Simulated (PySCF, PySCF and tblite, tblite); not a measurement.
**C4H11NSi: a path driven as ring inversion, and NMR exchange**

How fast is ring inversion in C4H11NSi (`CN1CC[SiH2]C1`), and when do the exchanging lines merge?

Computed with tblite 0.8.0 (tight binding) and PySCF 2.14.0 (DFT, with response routines of our own); each step states its level. Atoms count from 0 throughout.

## 1. The molecule as given

17 atoms, charge 0, multiplicity 1; geometry from: force field or distance geometry start.

Bonds of the start (Å): C0–H6 1.10, C0–H7 1.09, C0–H8 1.10, C0–N1 1.44, C2–C3 1.52, C2–H10 1.10, C2–H9 1.10, C3–H11 1.11, C3–H12 1.08, C3–Si4 1.89, C5–H15 1.10, C5–H16 1.09, N1–C2 1.48, N1–C5 1.48, Si4–C5 1.91, Si4–H13 1.48, Si4–H14 1.49.

## 2. GFN2-xTB relaxation, start minimum

The job: settings as JSON, then the geometry in Å.

```
{"job": {"xc": "GFN2-xTB", "basis": "xTB", "kind": "relax"}, "charge": 0, "multiplicity": 1}
C     -2.094300     0.047900    -0.477600
N     -0.823500    -0.089600     0.191600
C      0.072700    -1.047900    -0.500200
C      1.395900    -1.066500     0.253000
Si     1.662600     0.737200     0.767700
C     -0.137100     1.210200     0.334400
H     -2.752500     0.738600     0.074800
H     -1.985900     0.436600    -1.493900
H     -2.616900    -0.916100    -0.522100
H      0.222100    -0.731700    -1.539800
H     -0.375400    -2.051700    -0.524400
H      1.307200    -1.692300     1.165300
H      2.205800    -1.455000    -0.349900
H      1.999900     0.871900     2.201900
H      2.633500     1.428500    -0.134400
H     -0.584500     1.814700     1.143800
H     -0.136600     1.777100    -0.600100
```

Started as:

```console
$ OMP_NUM_THREADS=1 python ens_run.py task.json out
```

One launch serves the whole session.

The log of the run:

```text
step      E/eV     max force
  0    -511.79454    0.749
  1    -511.83256    0.490
  2    -511.85301    0.346
  3    -511.86717    0.248
  4    -511.87593    0.215
  5    -511.88195    0.174
  6    -511.88674    0.188
  7    -511.89037    0.129
  8    -511.89209    0.087
  9    -511.89274    0.060
 10    -511.89309    0.046
 11    -511.89341    0.048
 12    -511.89371    0.044
 13    -511.89393    0.028
 14    -511.89404    0.020
 15    -511.89412    0.022
 16    -511.89419    0.022
 17    -511.89429    0.033
 18    -511.89440    0.036
 19    -511.89453    0.029
 20    -511.89467    0.028
 21    -511.89481    0.032
 22    -511.89494    0.032
 23    -511.89505    0.026
 24    -511.89515    0.031
 25    -511.89526    0.034
 26    -511.89540    0.036
 27    -511.89560    0.048
 28    -511.89588    0.049
 29    -511.89618    0.037
 30    -511.89642    0.033
 31    -511.89660    0.037
 32    -511.89675    0.032
 33    -511.89690    0.035
 34    -511.89701    0.027
 35    -511.89709    0.021
 36    -511.89715    0.023
 37    -511.89720    0.021
 38    -511.89726    0.021
 39    -511.89733    0.026
 40    -511.89741    0.023
 41    -511.89749    0.023
 42    -511.89755    0.024
 43    -511.89759    0.020
 44    -511.89763    0.017
 45    -511.89766    0.013
 46    -511.89769    0.020
 47    -511.89773    0.018
 48    -511.89775    0.015
 49    -511.89778    0.014
 50    -511.89781    0.017
 51    -511.89783    0.015
 52    -511.89786    0.010
 53    -511.89787    0.010
 54    -511.89789    0.011
 55    -511.89792    0.020
 56    -511.89796    0.028
 57    -511.89804    0.030
 58    -511.89812    0.023
 59    -511.89818    0.017
 60    -511.89822    0.015
 61    -511.89826    0.015
 62    -511.89828    0.012
 63    -511.89830    0.009
 64    -511.89832    0.009
 65    -511.89833    0.009
 66    -511.89833    0.006
 67    -511.89834    0.005
 68    -511.89834    0.005
 69    -511.89835    0.006
 70    -511.89835    0.006
 71    -511.89835    0.005
 72    -511.89836    0.003
 73    -511.89836    0.003
```

The energy fell by 0.104 eV, and the atoms moved 0.09 Å (root mean square).

## 3. Relaxed scan, ring torsion 4 driven

The job: settings as JSON, then the geometry in Å.

```
{"job": {"xc": "GFN2-xTB", "basis": "xTB", "coordinate": [["t", [4, 5, 1, 2], 1.0]], "kind": "drive"}, "charge": 0, "multiplicity": 1}
C     -2.093950     0.042822    -0.426413
N     -0.787180    -0.068133     0.174033
C      0.070189    -1.021363    -0.505332
C      1.407131    -1.069686     0.234878
Si     1.662207     0.731253     0.800465
C     -0.103236     1.212463     0.266997
H     -2.699811     0.729326     0.164624
H     -2.055318     0.416237    -1.464563
H     -2.576595    -0.934608    -0.427554
H      0.238593    -0.726651    -1.558682
H     -0.424698    -1.996644    -0.506557
H      1.325899    -1.738291     1.090693
H      2.189989    -1.462755    -0.410159
H      1.891923     0.861914     2.239198
H      2.691518     1.450027     0.041228
H     -0.637134     1.843012     0.979003
H     -0.106525     1.743107    -0.701769
```

The log of the run:

```text
point  coordinate     E/eV
  0    -29.900     -511.86965
  1    -15.300     -511.81218
  2     -0.500     -511.75003
  3     14.400     -511.69806
  4     30.100     -511.71068
  5     43.800     -511.87572
```

The highest point is number 3, 4.0 kcal/mol above the first.

## 4. Nudged elastic band, leg 1

The job, as its differences from that of step 3:

```diff
@@ -1,2 +1,2 @@
-{"job": {"xc": "GFN2-xTB", "basis": "xTB", "coordinate": [["t", [4, 5, 1, 2], 1.0]], "kind": "drive"}, "charge": 0, "multiplicity": 1}
+{"job": {"xc": "GFN2-xTB", "basis": "xTB", "kind": "neb"}, "charge": 0, "multiplicity": 1}
 C     -2.093950     0.042822    -0.426413
```

The log of the run:

```text
image   E - E0 / eV
  0       0.0000
  1       0.0472
  2       0.1392
  3       0.2089
  4       0.2015
  5       0.0864
  6       0.0131
```

The highest point is number 3, 4.8 kcal/mol above the first.

## 5. Saddle search, leg 1

The job: settings as JSON, then the geometry in Å.

```
{"job": {"xc": "GFN2-xTB", "basis": "xTB", "kind": "saddle"}, "charge": 0, "multiplicity": 1}
C     -1.813443     0.272938    -0.905987
N     -0.957853    -0.140427     0.182214
C     -0.041553    -1.205477    -0.237698
C      1.361206    -1.035361     0.347219
Si     1.584951     0.847906     0.435360
C     -0.276899     0.982358     0.829329
H     -2.539015     1.000991    -0.546032
H     -1.253960     0.718876    -1.746331
H     -2.363538    -0.590200    -1.281478
H      0.034704    -1.211953    -1.334855
H     -0.471633    -2.167249     0.066633
H      1.396371    -1.459611     1.351212
H      2.086167    -1.573240    -0.258350
H      2.468927     1.305137     1.504397
H      1.951982     1.449253    -0.851687
H     -0.419853     0.886918     1.912512
H     -0.746559     1.919141     0.533545
```

The log of the run:

```text
step      E/eV     max force
  0    -511.68945   0.0530
  1    -511.68473   0.0580
  2    -511.68012   0.0803
  3    -511.67842   0.1288
  4    -511.67907   0.0247
  5    -511.67935   0.0162
  6    -511.67974   0.0061
  7    -511.67975   0.0000
lowest wavenumbers (cm-1): -102.3 113.8 224.4 340.8 368.6 407.6
```

Point group C1; 1 imaginary mode, 102i cm⁻¹, carried by C0, C2, H9, H10. Steps downhill from it reached both ends.

## 6. Shieldings, start: PBE0/pcSseg-1

The job: settings as JSON, then the geometry in Å.

```
{"job": {"kind": "nmr", "xc": "PBE0", "basis": "pcSseg-1", "pop": false}, "charge": 0, "multiplicity": 1}
C     -2.093950     0.042822    -0.426413
N     -0.787180    -0.068133     0.174033
C      0.070189    -1.021363    -0.505332
C      1.407131    -1.069686     0.234878
Si     1.662207     0.731253     0.800465
C     -0.103236     1.212463     0.266997
H     -2.699811     0.729326     0.164624
H     -2.055318     0.416237    -1.464563
H     -2.576595    -0.934608    -0.427554
H      0.238593    -0.726651    -1.558682
H     -0.424698    -1.996644    -0.506557
H      1.325899    -1.738291     1.090693
H      2.189989    -1.462755    -0.410159
H      1.891923     0.861914     2.239198
H      2.691518     1.450027     0.041228
H     -0.637134     1.843012     0.979003
H     -0.106525     1.743107    -0.701769
```

The log of the run:

```text
coarse grid: 13856 points
cycle   1  E = -502.7829168147  dE =  5.555e-01  |g| = 3.878e-01  |ddm| = 3.554e+00
cycle   2  E = -502.7653254280  dE =  1.759e-02  |g| = 4.702e-01  |ddm| = 8.955e-01
cycle   3  E = -502.8234325224  dE = -5.811e-02  |g| = 6.054e-02  |ddm| = 5.401e-01
cycle   4  E = -502.8240617426  dE = -6.292e-04  |g| = 2.681e-02  |ddm| = 6.542e-02
cycle   5  E = -502.8242024805  dE = -1.407e-04  |g| = 5.707e-03  |ddm| = 2.334e-02
cycle   6  E = -502.8242087428  dE = -6.262e-06  |g| = 1.734e-03  |ddm| = 6.376e-03
final grid: 126848 points
cycle   7  E = -502.8583883141  dE = -2.954e-05  |g| = 8.353e-03  |ddm| = 2.475e-02
cycle   8  E = -502.8583773434  dE =  1.097e-05  |g| = 1.056e-02  |ddm| = 1.748e-02
cycle   9  E = -502.8584064787  dE = -2.914e-05  |g| = 7.698e-04  |ddm| = 1.022e-02
cycle  10  E = -502.8584065956  dE = -1.169e-07  |g| = 2.510e-04  |ddm| = 8.038e-04
cycle  11  E = -502.8584066075  dE = -1.186e-08  |g| = 5.494e-05  |ddm| = 2.115e-04
cycle  12  E = -502.8584066080  dE = -5.580e-10  |g| = 2.300e-05  |ddm| = 6.945e-05
converged SCF energy = -502.8584066080

GIAO shielding tensors (ppm)
atom      isotropic    diamagn.    paramagn.     s11        s22        s33       span
  0 C      139.291     245.818    -106.528    108.134    123.788    185.950     77.815
  1 N      207.469     324.663    -117.194    154.147    216.581    251.679     97.533
  2 C      126.377     248.845    -122.468     95.813    115.411    167.908     72.095
  3 C      175.893     251.699     -75.806    154.700    173.295    199.685     44.985
  4 Si     381.761     880.025    -498.264    331.385    384.650    429.249     97.864
  5 C      143.926     251.547    -107.621    114.928    124.488    192.361     77.434
  6 H       29.030      29.810      -0.780     24.528     26.312     36.249     11.721
  7 H       29.919      29.968      -0.048     26.675     27.092     35.991      9.316
  8 H       28.973      29.918      -0.945     24.240     26.290     36.388     12.148
  9 H       29.969      32.439      -2.470     25.226     29.480     35.202      9.977
 10 H       28.627      31.920      -3.292     23.466     27.834     34.582     11.117
 11 H       30.438      30.594      -0.156     25.544     27.519     38.252     12.708
 12 H       30.805      29.855       0.949     26.103     27.592     38.719     12.617
 13 H       27.520      28.853      -1.333     24.189     24.639     33.731      9.542
 14 H       27.524      28.739      -1.215     24.426     24.694     33.454      9.027
 15 H       29.248      31.458      -2.210     25.129     26.933     35.681     10.552
 16 H       30.408      31.628      -1.220     25.995     28.742     36.488     10.493
```

It took 21 s on 1 thread of Intel Xeon Platinum 8488C, shared host; peak memory 0.76 GiB.

This run: HOMO -6.15 eV, LUMO 0.86 eV; dipole 0.57 D.

(Part 1 of 2 ends here.)
